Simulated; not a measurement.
**SiH4O2 (SMILES O[SiH2]O) at B3LYP/def2-SVPD**

What is the electronic atomisation energy of SiH4O2 at B3LYP/def2-SVPD? 

The results are computed with an electronic-structure code.

38 further runs of the same task are left out: 38 set aside as unsound or not needed.

**1. The molecule**

SiH4O2: 7 atoms, total charge 0, spin state singlet. As SMILES, `O[SiH2]O`. The shape is that of a PBE0-D4/def2-TZVP optimisation. This is one conformer, not always the lowest.

Bond lengths: O1–Si2 1.642 Å, Si2–O3 1.642 Å, O1–H4 0.958 Å, Si2–H5 1.481 Å, Si2–H6 1.481 Å, O3–H7 0.958 Å. Angles: O1–Si2–O3 113.5°, O1–Si2–H5 111.5°, O1–Si2–H6 103.9°, O3–Si2–H5 103.9°, O3–Si2–H6 111.5°, Si2–O1–H4 117.7°, Si2–O3–H7 117.7°, H5–Si2–H6 112.9°.

**2. The energy at B3LYP/def2-SVPD**

File job.yaml:

```yaml
crystal:
  periodic: [false, false, false]
  atoms:
    - {symbol: O, position_ang: [-1.385150, -0.243860, -0.354380]}
    - {symbol: Si, position_ang: [0.051410, 0.422210, 0.079240]}
    - {symbol: O, position_ang: [1.274030, -0.668570, 0.183160]}
    - {symbol: H, position_ang: [-1.456660, -0.615580, -1.234790]}
    - {symbol: H, position_ang: [0.526670, 1.393040, -0.933360]}
    - {symbol: H, position_ang: [-0.229300, 1.048860, 1.391580]}
    - {symbol: H, position_ang: [1.219010, -1.336090, 0.868560]}
basis:
  gaussian: {orbitals: def2-SVPD}
hamiltonian: {xc: {name: B3LYP}}
accuracy: high
output: {orbitals: {seedname: orbitals}}
```

Run with:

```
$ dft run job.yaml --threads 1 --pin off --max-ram 3480MiB --events-out events.jsonl --progress --plain --runs-dir runs
```

What it wrote:

```text
Warning: RAYON_NUM_THREADS=1 ignored (pool sized by the plan → 1); use --threads N
Functional definition: B3LYP
  name "B3LYP"
  parameter a0 = 0.2
  parameter ax = 0.72
  parameter ac = 0.81
  exchange = (1 - a0 - ax)*slater_x + ax*b88_x + a0*exact_x
  correlation = (1 - ac)*vwn_rpa_c + ac*lyp_c
1993 factors; integrals over basis functions are off by at most 3.4e-9 eV
mean field evaluation 1: about -12025.5573 eV, gradient 7.2e1 eV
mean field evaluation 2: about -12004.4517 eV, gradient 1.3e2 eV
mean field evaluation 4: about -12034.4212 eV, gradient 9.6e-1 eV
mean field evaluation 8: about -12034.4989 eV, gradient 2.9e-2 eV
mean field evaluation 16: about -12034.4990 eV, gradient 1.8e-6 eV
mean field -12034.49895598 eV, -442.2596793557 hartree, gradient 3.9e-8 eV, S^2 0.000000; 0 other end points of the search recorded, 0 dependent functions left out
reference -12034.49899606 eV, -442.2596808290 hartree; 17, 17 occupied and 85, 85 virtual orbitals, 1993 factors
Total energy: -12034.49899606 eV, -442.2596808290 hartree
```

Run time: 3.9 s. Hardware: 1 thread of Intel Xeon 6975P-C (Granite Rapids), shared host; peak memory 0.33 GiB.

**3. The H atom at the same level**

File run.yaml:

```yaml
crystal:
  periodic: [false, false, false]
  atoms:
    - {symbol: H, position_ang: [0.000000, 0.000000, 0.000000]}
basis:
  gaussian: {orbitals: def2-SVPD}
total_charge: 0
magnetization: {spin_polarized: true, initial_magnetization: 1}
hamiltonian: {xc: {name: B3LYP}}
accuracy: high
```

Run the same way, it converges to -0.50126 Eh (log not shown).

**4. The O atom at the same level**

File job.yaml:

```yaml
crystal:
  periodic: [false, false, false]
  atoms:
    - {symbol: O, position_ang: [0.000000, 0.000000, 0.000000]}
basis:
  gaussian:
    orbitals: def2-SVPD
magnetization:
  spin_polarized: true
  initial_magnetization: 2
hamiltonian:
  xc: {name: B3LYP}
accuracy: high
```

Run the same way, it converges to -75.00924 Eh (log not shown).

**5. The Si atom**

File molecule.yaml:

```yaml
crystal:
  periodic: [false, false, false]
  atoms:
    - {symbol: Si, position_ang: [0.000000, 0.000000, 0.000000]}
basis:
  gaussian:
    orbitals: def2-SVPD
hamiltonian:
  xc: {name: B3LYP}
accuracy: high
magnetization:
  spin_polarized: true
  initial_magnetization: 2
```

Run with:

```
$ dft run molecule.yaml --threads 1 --pin off --max-ram 3480MiB --events-out events.jsonl --progress --plain --runs-dir runs
```

What it wrote:

```text
Warning: RAYON_NUM_THREADS=1 ignored (pool sized by the plan → 1); use --threads N
Functional definition: B3LYP
  name "B3LYP"
  parameter a0 = 0.2
  parameter ax = 0.72
  parameter ac = 0.81
  exchange = (1 - a0 - ax)*slater_x + ax*b88_x + a0*exact_x
  correlation = (1 - ac)*vwn_rpa_c + ac*lyp_c
196 factors; integrals over basis functions are off by at most 2.6e-9 eV
mean field evaluation 1: about -7872.0546 eV, gradient 2.0e0 eV
mean field evaluation 2: about -7872.1034 eV, gradient 5.8e-1 eV
mean field evaluation 4: about -7872.1065 eV, gradient 1.5e-1 eV
mean field evaluation 8: about -7872.1068 eV, gradient 9.1e-5 eV
mean field evaluation 16: about -7872.1088 eV, gradient 1.1e-1 eV
mean field -7872.10675305 eV, -289.2945872692 hartree, gradient 9.3e-8 eV, S^2 2.003887; 1 other end points of the search recorded, 0 dependent functions left out
reference -7872.10677514 eV, -289.2945880809 hartree; 8, 6 occupied and 16, 18 virtual orbitals, 196 factors
Total energy: -7872.10677514 eV, -289.2945880809 hartree
```

It took 0.91 s on 1 thread of Intel Xeon 6975P-C (Granite Rapids), shared host.

**6. Results**

Level: B3LYP/def2-SVPD.

```
                     quantity          value
       molecule: total energy  -442.25968 Eh
        molecule: HOMO energy       -8.74 eV
        molecule: LUMO energy       -0.26 eV
      molecule: HOMO–LUMO gap        8.48 eV
         H atom: total energy    -0.50126 Eh
                 H atom: ⟨S²⟩          0.750
         O atom: total energy   -75.00924 Eh
                 O atom: ⟨S²⟩          2.004
        Si atom: total energy  -289.29459 Eh
                Si atom: ⟨S²⟩          2.004
electronic atomisation energy      25.622 eV
```

In words: Taking the molecule apart into free atoms costs 25.62 eV (591 kcal/mol), before zero-point energy and without spin-orbit coupling.
